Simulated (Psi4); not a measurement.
**SrF (SMILES [F][Sr]): U-r2SCAN/def2-SVP (core potential, sweep point 1)**

Aim: the vertical doublet–quartet gap of SrF at U-r2SCAN/def2-SVP (core potential, sweep point 1), from 2 runs. 

The calculation is run with Psi4 1.11.

## (1) The structure to begin with

SrF has 2 atoms, charge 0, and is taken as a doublet. As SMILES, `[F][Sr]`. The shape is that of a PBE0-D4/def2-TZVP optimisation.

Bond lengths: F1–Sr2 2.082 Å.

## (2) The energy at U-r2SCAN/def2-SVP (core potential, sweep point 1)

fsr.dat

```
memory 1.6 GB

molecule {
  0 2
  F      0.000000     0.000000    -0.069330
  Sr     0.000000     0.000000     2.012350
  symmetry c1
}

set {
  reference            uks
  puream               true
  scf_type             pk
  dft_radial_points    99
  dft_spherical_points 590
  maxiter              100
}

result = energy('r2scan/def2-SVP')
```

The run is started by

```bash
$ psi4 -i fsr.dat -o fsr.out -n 1
```

fsr.out:

```text
[...]
    !!!  WARNING: ECP capability is in beta. Please check occupations closely.  !!!
[...]
  Running in c1 symmetry.
[...]
  Nuclear repulsion =   22.878611967401334
[...]
  Multiplicity = 2
[...]
  Nalpha       = 10
  Nbeta        = 9
[...]
    Number of basis functions: 37
[...]
   @UKS iter   1:  -130.35182776582309   -1.69226e-01   1.58757e-02 DIIS/ADIIS
[...]
   @UKS iter  10:  -130.48985823236387   -7.16540e-10   8.82454e-08 DIIS
[...]
   @S^2 Observed:                7.505868824E-01
[...]
    Orbital Energies [Eh]
    ---------------------
    Alpha Occupied:
       1A    -24.376620     2A     -1.550283     3A     -0.994327
       4A     -0.854935     5A     -0.854935     6A     -0.822252
       7A     -0.279092     8A     -0.275970     9A     -0.275970
      10A     -0.128432
    Alpha Virtual:
      11A     -0.054213    12A     -0.054213    13A     -0.040145
      14A     -0.035546    15A     -0.035541    16A      0.023587
      17A      0.023587    18A      0.062743    19A      0.090723
      20A      0.091934    21A      0.091938    22A      0.098181
      23A      0.098181    24A      0.124552    25A      0.213054
[...]
  @UKS Final Energy:  -130.48985823236387
   => Energetics <=
    Nuclear Repulsion Energy =             22.8786119674013335
    One-Electron Energy =                -236.4929794319479583
    Two-Electron Energy =                  97.9261715482502382
    DFT Exchange-Correlation Energy =     -14.8016623160674907
    Empirical Dispersion Energy =           0.0000000000000000
    VV10 Nonlocal Energy =                  0.0000000000000000
    Total Energy =                       -130.4898582323638720
[...]
 Multipole Moments:
 ------------------------------------------------------------------------------------
     Multipole            Electronic (a.u.)      Nuclear  (a.u.)        Total (a.u.)
 ------------------------------------------------------------------------------------
 L = 1.  Multiply by 2.5417464519 to convert [e a0] to [Debye]
 Dipole X            :          0.0000000            0.0000000            0.0000000
 Dipole Y            :          0.0000000            0.0000000            0.0000000
 Dipole Z            :         23.4077488          -22.1214492            1.2862995
 Magnitude           :                                                    1.2862995
[...]
```

Wall time 8.4 s (1 thread of Intel Xeon at 2.70GHz, shared host); peak memory 0.49 GiB.

## (3) The quartet at the same level

input.in

```
memory 1.6 GB

molecule system {
  0 4
  F      0.000000     0.000000    -0.069330
  Sr     0.000000     0.000000     2.012350
  symmetry c1
}

set {
  reference uks
  puream true
  scf_type pk
  dft_radial_points 99
  dft_spherical_points 590
  maxiter 100
}

result, w = energy("r2scan/def2-SVP", return_wfn=True)
```

The run is started by

```bash
$ psi4 input.in input.out -n 1
```

input.out:

```text
[...]
    !!!  WARNING: ECP capability is in beta. Please check occupations closely.  !!!
[...]
  Running in c1 symmetry.
[...]
  Nuclear repulsion =   22.878611967401334
[...]
  Multiplicity = 4
[...]
  Nalpha       = 11
  Nbeta        = 8
[...]
    Number of basis functions: 37
[...]
   @UKS iter   1:  -130.18140716936432    1.19465e-03   3.55254e-03 ADIIS/DIIS
[...]
   @UKS iter   8:  -130.19143990806424   -1.88609e-09   3.03268e-07 DIIS
[...]
   @S^2 Observed:                3.752277510E+00
[...]
    Orbital Energies [Eh]
    ---------------------
    Alpha Occupied:
       1A    -24.707007     2A     -1.538799     3A     -1.287177
       4A     -0.860829     5A     -0.834616     6A     -0.834616
       7A     -0.619201     8A     -0.535461     9A     -0.535461
      10A     -0.119906    11A     -0.051202
    Alpha Virtual:
      12A     -0.041761    13A     -0.041761    14A     -0.032495
      15A     -0.012406    16A     -0.011071    17A     -0.011071
      18A      0.023507    19A      0.064338    20A      0.077297
      21A      0.086306    22A      0.086306    23A      0.100521
      24A      0.116391    25A      0.203069    26A      0.203069
[...]
  @UKS Final Energy:  -130.19143990806424
   => Energetics <=
    Nuclear Repulsion Energy =             22.8786119674013335
    One-Electron Energy =                -233.8548915090619005
    Two-Electron Energy =                  95.4776402090607377
    DFT Exchange-Correlation Energy =     -14.6928005754643980
    Empirical Dispersion Energy =           0.0000000000000000
    VV10 Nonlocal Energy =                  0.0000000000000000
    Total Energy =                       -130.1914399080642397
[...]
 Multipole Moments:
 ------------------------------------------------------------------------------------
     Multipole            Electronic (a.u.)      Nuclear  (a.u.)        Total (a.u.)
 ------------------------------------------------------------------------------------
 L = 1.  Multiply by 2.5417464519 to convert [e a0] to [Debye]
 Dipole X            :          0.0000006            0.0000000            0.0000006
 Dipole Y            :          0.0000001            0.0000000            0.0000001
 Dipole Z            :         21.6122640          -22.1214492           -0.5091852
 Magnitude           :                                                    0.5091852
[...]
```

It took 7.8 s on 1 thread of Intel Xeon at 2.70GHz, shared host; peak memory 0.49 GiB.

## (4) Summary of results

Level: U-r2SCAN/def2-SVP (core potential, sweep point 1).

| quantity | value |
| --- | --- |
| doublet: total energy | -130.48986 Eh |
| doublet: dipole moment | 3.27 D |
| doublet: HOMO energy (highest over α and β) | -3.49 eV |
| doublet: LUMO energy (lowest over α and β) | -2.19 eV |
| doublet: ⟨S²⟩ | 0.751 |
| quartet: total energy | -130.19144 Eh |
| quartet: dipole moment | 1.29 D |
| quartet: HOMO energy (highest over α and β) | -1.39 eV |
| quartet: ⟨S²⟩ | 3.752 |
| vertical energy of the quartet above the doublet | 8.120 eV |

What this shows: At this shape the quartet lies 8.12 eV (783 kJ/mol) above the doublet.
